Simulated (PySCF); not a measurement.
# CH6B2O: NMR shifts and spin-spin couplings at several levels of theory, part 2 of 2

PySCF 2.14.0. Atoms count from 0. The steps go on from the part before.

### Step 10. Nuclear shieldings: PBE0/IGLO-III

The job: settings as JSON, then the geometry in Å.

```
{"job": {"kind": "nmr", "xc": "PBE0", "basis": "IGLO-III", "pop": true}, "charge": 0, "multiplicity": 1}
B      2.231594    -0.387610     0.237608
O      1.056999     0.134421    -0.108633
B     -0.130028     0.651699    -0.462469
C     -1.452259    -0.174274    -0.328057
H      2.614438    -0.251345     1.378302
H      2.874815    -0.982529    -0.598334
H     -0.120371     1.787523    -0.890443
H     -1.922209    -0.280524    -1.321134
H     -1.313819    -1.173830     0.108237
H     -2.180576     0.387229     0.281577
```

With the program's defaults for keys left out, this is: GIAO PBE0/IGLO-III NMR shielding, non-relativistic, gas phase.

The program printed:

```text
coarse grid: 8064 points
cycle   1  E = -166.4851766347  dE =  2.108e-01  |g| = 6.448e-01  |ddm| = 1.838e+00
cycle   2  E = -166.3432924098  dE =  1.419e-01  |g| = 1.088e+00  |ddm| = 6.552e-01
cycle   3  E = -166.5614792292  dE = -2.182e-01  |g| = 1.143e-01  |ddm| = 4.027e-01
cycle   4  E = -166.5639329902  dE = -2.454e-03  |g| = 3.875e-02  |ddm| = 5.911e-02
cycle   5  E = -166.5642818880  dE = -3.489e-04  |g| = 4.532e-03  |ddm| = 1.999e-02
cycle   6  E = -166.5642871924  dE = -5.304e-06  |g| = 1.494e-03  |ddm| = 3.129e-03
final grid: 77064 points
cycle   7  E = -166.5665185483  dE = -5.732e-05  |g| = 7.534e-03  |ddm| = 4.738e-02
cycle   8  E = -166.5665079253  dE =  1.062e-05  |g| = 1.082e-02  |ddm| = 7.353e-03
cycle   9  E = -166.5665297857  dE = -2.186e-05  |g| = 1.335e-03  |ddm| = 3.782e-03
cycle  10  E = -166.5665301443  dE = -3.586e-07  |g| = 2.412e-04  |ddm| = 6.389e-04
cycle  11  E = -166.5665301561  dE = -1.183e-08  |g| = 5.812e-05  |ddm| = 1.353e-04
cycle  12  E = -166.5665301571  dE = -1.007e-09  |g| = 8.148e-06  |ddm| = 4.123e-05
cycle  13  E = -166.5665301571  dE = -1.353e-11  |g| = 1.461e-06  |ddm| = 4.266e-06
converged SCF energy = -166.5665301571

GIAO shielding tensors (ppm)
atom      isotropic    diamagn.    paramagn.     s11        s22        s33       span
  0 B       56.544     192.877    -136.332     10.322     54.367    104.944     94.622
  1 O       -8.167     396.203    -404.370   -144.682     24.878     95.302    239.983
  2 B       52.628     191.516    -138.888     -4.024     62.420     99.487    103.511
  3 C      174.376     250.593     -76.217    156.924    174.006    192.198     35.274
  4 H       25.817      29.401      -3.584     25.365     25.758     26.328      0.962
  5 H       25.816      29.109      -3.293     25.362     25.770     26.316      0.954
  6 H       25.724      29.177      -3.453     24.319     24.623     28.228      3.909
  7 H       30.667      28.634       2.033     27.700     28.441     35.862      8.162
  8 H       31.051      30.733       0.319     27.929     29.169     36.057      8.128
  9 H       30.635      29.004       1.631     27.673     28.409     35.823      8.150
```

It took 15 s on 1 thread of Arm Neoverse V1, shared host; peak memory 0.87 GiB.

In short: δ C3 9.4, B2 47.3, B0 43.4, O1 335.4, H6 5.65, H4 5.56 ppm (means over like atoms).

### Step 11. Shielding tensors: PBE0/pcSseg-0

Same as in step 10 but for these lines:

```diff
@@ -1,2 +1,2 @@
-{"job": {"kind": "nmr", "xc": "PBE0", "basis": "IGLO-III", "pop": true}, "charge": 0, "multiplicity": 1}
+{"job": {"kind": "nmr", "xc": "PBE0", "basis": "pcSseg-0", "pop": true}, "charge": 0, "multiplicity": 1}
 B      2.231594    -0.387610     0.237608
```

With the program's defaults for keys left out, this is: GIAO PBE0/pcSseg-0 NMR shielding, non-relativistic, gas phase.

The program printed:

```text
coarse grid: 8064 points
cycle   1  E = -166.1099036962  dE =  1.606e-01  |g| = 5.063e-01  |ddm| = 2.735e+00
cycle   2  E = -166.0299542026  dE =  7.995e-02  |g| = 8.311e-01  |ddm| = 9.907e-01
cycle   3  E = -166.1594544179  dE = -1.295e-01  |g| = 7.945e-02  |ddm| = 6.430e-01
cycle   4  E = -166.1607175625  dE = -1.263e-03  |g| = 2.341e-02  |ddm| = 8.148e-02
cycle   5  E = -166.1608539778  dE = -1.364e-04  |g| = 1.958e-03  |ddm| = 2.369e-02
cycle   6  E = -166.1608551642  dE = -1.186e-06  |g| = 6.622e-04  |ddm| = 3.188e-03
final grid: 77064 points
cycle   7  E = -166.1350405139  dE = -1.046e-05  |g| = 3.732e-03  |ddm| = 1.437e-02
cycle   8  E = -166.1350395422  dE =  9.717e-07  |g| = 4.494e-03  |ddm| = 7.732e-03
cycle   9  E = -166.1350441070  dE = -4.565e-06  |g| = 6.357e-04  |ddm| = 3.884e-03
cycle  10  E = -166.1350441874  dE = -8.038e-08  |g| = 1.344e-04  |ddm| = 6.489e-04
cycle  11  E = -166.1350441907  dE = -3.326e-09  |g| = 2.531e-05  |ddm| = 1.089e-04
cycle  12  E = -166.1350441909  dE = -2.198e-10  |g| = 1.939e-06  |ddm| = 4.715e-05
converged SCF energy = -166.1350441909

GIAO shielding tensors (ppm)
atom      isotropic    diamagn.    paramagn.     s11        s22        s33       span
  0 B       59.930     192.758    -132.828      5.589     63.130    111.070    105.482
  1 O       -8.680     407.823    -416.503   -161.725     33.388    102.296    264.021
  2 B       57.473     187.098    -129.625     -5.137     70.606    106.948    112.085
  3 C      179.982     259.419     -79.438    162.009    180.658    197.279     35.270
  4 H       26.160      28.836      -2.676     25.891     25.995     26.595      0.704
  5 H       26.160      28.607      -2.447     25.905     25.995     26.580      0.675
  6 H       26.131      28.533      -2.402     24.458     25.380     28.557      4.099
  7 H       31.731      30.485       1.246     28.914     29.276     37.004      8.091
  8 H       32.224      32.217       0.008     28.948     30.635     37.090      8.142
  9 H       31.701      30.754       0.948     28.846     29.309     36.949      8.102
```

Wall time 3 s (1 thread of Arm Neoverse V1, shared host); peak memory 0.41 GiB.

This run: δ C3 13.5, B2 47.4, B0 45.0, O1 346.5, H6 6.70, H4 6.67 ppm (means over like atoms).

### Step 12. Spin-spin couplings: HF/pcJ-1

Same as in step 11 but for these lines:

```diff
@@ -1,2 +1,2 @@
-{"job": {"kind": "nmr", "xc": "PBE0", "basis": "pcSseg-0", "pop": true}, "charge": 0, "multiplicity": 1}
+{"job": {"kind": "j", "xc": "HF", "basis": "pcJ-1"}, "charge": 0, "multiplicity": 1}
 B      2.231594    -0.387610     0.237608
```

Level: HF/pcJ-1 indirect spin-spin coupling, non-relativistic, gas phase.

The program printed:

```text
final grid: 77064 points
cycle   1  E = -165.6033747299  dE =  4.174e-01  |g| = 4.992e-01  |ddm| = 2.213e+00
cycle   2  E = -165.6565234925  dE = -5.315e-02  |g| = 2.807e-01  |ddm| = 4.185e-01
cycle   3  E = -165.6698440409  dE = -1.332e-02  |g| = 6.343e-02  |ddm| = 1.711e-01
cycle   4  E = -165.6710252222  dE = -1.181e-03  |g| = 5.829e-03  |ddm| = 6.455e-02
cycle   5  E = -165.6710449385  dE = -1.972e-05  |g| = 1.325e-03  |ddm| = 1.077e-02
cycle   6  E = -165.6710459315  dE = -9.930e-07  |g| = 3.527e-04  |ddm| = 2.559e-03
cycle   7  E = -165.6710459898  dE = -5.827e-08  |g| = 1.066e-04  |ddm| = 5.575e-04
cycle   8  E = -165.6710459951  dE = -5.324e-09  |g| = 2.463e-05  |ddm| = 1.673e-04
cycle   9  E = -165.6710459955  dE = -3.769e-10  |g| = 6.275e-06  |ddm| = 4.481e-05
converged SCF energy = -165.6710459955

Indirect spin-spin couplings (Hz)
  i      j    bonds     total        FC       PSO       DSO        SD
  0 B    1 O    1    -40.328   -45.649     5.607    -0.085    -0.200
  0 B    2 B    2      6.065     6.111     0.219    -0.383     0.118
  0 B    3 C    3      0.430     0.457     0.076    -0.104     0.000
  0 B    4 H    1    169.553   169.690    -0.971     0.591     0.243
  0 B    5 H    1    169.701   169.839    -0.973     0.591     0.244
  0 B    6 H    3      1.566     1.605     0.555    -0.614     0.020
  0 B    7 H    4     -0.481    -0.431     0.378    -0.427    -0.002
  0 B    9 H    4     -0.426    -0.377     0.390    -0.439    -0.001
  1 O    2 B    1    -38.683   -43.509     5.128    -0.113    -0.190
  1 O    3 C    2     -2.268    -2.807     0.530     0.010         -
  1 O    4 H    2     -3.787    -4.556     0.624     0.145         -
  1 O    5 H    2     -3.672    -4.438     0.620     0.146         -
  1 O    6 H    2     -5.863    -6.550     0.576     0.111         -
  1 O    7 H    3     -3.924    -4.025    -0.062     0.163         -
  1 O    8 H    3     -3.648    -3.791     0.160    -0.017         -
  1 O    9 H    3     -4.294    -4.410    -0.056     0.172         -
  2 B    3 C    1     81.465    82.217    -1.444     0.187     0.504
  2 B    4 H    3      1.350     1.396     0.512    -0.575     0.017
  2 B    5 H    3      1.300     1.345     0.509    -0.571     0.017
  2 B    6 H    1    160.432   160.536    -1.126     0.837     0.185
  2 B    7 H    2    -12.928   -13.001     0.093    -0.191     0.171
  2 B    8 H    2    -15.816   -15.628     0.074    -0.318     0.056
  2 B    9 H    2    -12.983   -13.010     0.062    -0.196     0.160
  3 C    4 H    4     -0.809    -0.772     0.156    -0.193         -
  3 C    5 H    4     -0.802    -0.765     0.156    -0.193         -
  3 C    6 H    2     17.221    17.396     0.048    -0.222         -
  3 C    7 H    1    142.835   140.714     1.645     0.476         -
  3 C    8 H    1    155.288   153.441     1.350     0.496         -
  3 C    9 H    1    143.807   141.708     1.625     0.474         -
  4 H    5 H    2     22.363    22.419     2.000    -2.056         -
  4 H    6 H    4     -1.929    -1.789     0.977    -1.118         -
  4 H    7 H    5      0.275     0.387     0.971    -1.083         -
  4 H    9 H    5      0.761     0.858     0.604    -0.701         -
  5 H    6 H    4     -1.939    -1.798     0.967    -1.108         -
  5 H    7 H    5      0.799     0.895     0.563    -0.659         -
  5 H    9 H    5      0.206     0.318     0.980    -1.092         -
  6 H    7 H    3     -0.332    -0.251     0.601    -0.681         -
  6 H    8 H    3     10.150    10.293     2.088    -2.231         -
  6 H    9 H    3      0.089     0.170     0.531    -0.612         -
  7 H    8 H    2    -28.637   -28.689     2.876    -2.823         -
  7 H    9 H    2    -37.734   -37.804     2.660    -2.590         -
  8 H    9 H    2    -27.844   -27.893     2.895    -2.846         -
```

Wall time 8.2 s (1 thread of Arm Neoverse V1, shared host); peak memory 0.74 GiB.

A choice of the couplings up to four bonds, sorted by the number of bonds, with means over like pairs; isotopes 11B, 13C, 1H, 17O:

| pair | bonds | J (Hz) | Fermi contact (Hz) |
| --- | --- | --- | --- |
| B0–H4 | 1 | 169.6 | 169.8 |
| B2–H6 | 1 | 160.4 | 160.5 |
| C3–H7 | 1 | 147.3 | 145.3 |
| B2–C3 | 1 | 81.5 | 82.2 |
| B0–O1 | 1 | -40.3 | -45.6 |
| O1–B2 | 1 | -38.7 | -43.5 |
| H7–H8 | 2 | -31.4 | -31.5 |
| H4–H5 | 2 | 22.4 | 22.4 |
| C3–H6 | 2 | 17.2 | 17.4 |
| B2–H7 | 2 | -13.9 | -13.9 |
| B0–B2 | 2 | 6.1 | 6.1 |
| O1–H6 | 2 | -5.9 | -6.5 |
| O1–H4 | 2 | -3.7 | -4.5 |
| O1–C3 | 2 | -2.3 | -2.8 |
| O1–H7 | 3 | -4.0 | -4.1 |
| H6–H7 | 3 | 3.3 | 3.4 |
| B0–H6 | 3 | 1.6 | 1.6 |
| B2–H4 | 3 | 1.3 | 1.4 |
| H4–H6 | 4 | -1.9 | -1.8 |

The spin-dipole term was solved for some atoms only; pairs without it lack that part.

The response was solved for the nuclei of B, C, H alone, so couplings that need other nuclei can be missing.

Quadrupole couplings from the field gradients of the same density:

| atom | isotope | eQq/h (MHz) | η |
| --- | --- | --- | --- |
| O1 | 17O | -5.652 | 0.12 |
| B2 | 11B | 4.165 | 0.52 |
| B0 | 11B | 4.139 | 0.42 |

Joined with the shifts from before (PBE0/6-31G*, unscaled), the couplings predict the line list below for 400 MHz. Couplings to quadrupolar nuclei are left out.

¹H NMR δ 5.84 (br, 1H), 5.73 (br, 2H), 0.64 (m, 3H).

### Step 13. Run by run: NMR shifts

Shifts (ppm), means over like atoms, with basis size and wall time:

| run | C3 | H6 | H4 | H7 | B2 | B0 | O1 | functions | time |
| --- | --- | --- | --- | --- | --- | --- | --- | --- | --- |
| PBE0/6-31G* | 8.7 | 5.84 | 5.73 | 0.64 | 42.7 | 39.8 | 290.6 | 68 | 4 s |
| PBE0/6-311+G(2d,p) | 9.2 | 5.72 | 5.61 | 0.58 | 44.4 | 40.4 | 325.3 | 144 | 9.3 s |
| PBE0/def2-SVP | 8.6 | 5.54 | 5.53 | 0.64 | 45.6 | 42.3 | 316.9 | 86 | 4.8 s |
| PBE0/def2-TZVP | 9.1 | 5.72 | 5.63 | 0.57 | 45.0 | 41.2 | 333.4 | 160 | 11 s |
| PBE0/cc-pVDZ | 9.9 | 5.69 | 5.65 | 0.66 | 45.4 | 42.0 | 322.0 | 86 | 5.1 s |
| PBE0/cc-pVTZ | 9.5 | 5.58 | 5.49 | 0.60 | 44.4 | 40.7 | 331.2 | 204 | 15 s |
| PBE0/aug-cc-pVDZ | 8.8 | 5.82 | 5.74 | 0.67 | 43.2 | 40.1 | 314.4 | 146 | 9.6 s |
| PBE0/IGLO-III | 9.4 | 5.65 | 5.56 | 0.59 | 47.3 | 43.4 | 335.4 | 200 | 15 s |
| PBE0/pcSseg-0 | 13.5 | 6.70 | 6.67 | 0.95 | 47.4 | 45.0 | 346.5 | 48 | 3 s |

### Step 14. Outcome

What follows sums up all 2 parts.

| quantity | value |
| --- | --- |
| rotational constants (main isotopes) | 29.90, 4.14, 3.85 GHz |
| ¹³C shifts against TMS (PBE0/6-31G*) | 8.7 ppm |
| ¹H shifts against TMS (PBE0/6-31G*, means over atoms taken as alike) | 5.84, 5.73, 0.64 ppm |
| ¹¹B shifts against BF3·OEt2 (PBE0/6-31G*) | 42.7, 39.8 ppm |
| ¹⁷O shifts against H2O (PBE0/6-31G*) | 290.6 ppm |
| largest coupling of the table (HF/pcJ-1) | ¹J(B,H) B0–H4, 169.6 Hz |
| range of the shift of O1 | 290.6 to 346.5 ppm |

**Reading.** Single values in the summary come from the first run of each kind that ended normally (PBE0/6-31G*; HF/pcJ-1), which need not be the best level. Relaxing lowered the energy by 0.124 eV in 4 steps; the close pair that moved most is B0–H5, from 1.158 to 1.211 Å. At PBE0/6-31G*: Shielding is most anisotropic at O1 (span 218 ppm, paramagnetic term -350 ppm). Of the pairs tabulated at HF/pcJ-1, B0–H4 (mean over like pairs) couples most strongly (169.6 Hz; Fermi contact 169.8 Hz). Couplings across rotatable bonds belong to this one conformer; where others are populated, the observed values are averages. In ppm, O1 moves most: its shift spreads over 55.9 ppm, from 290.6 (PBE0/6-31G*) to 346.5 (PBE0/pcSseg-0).
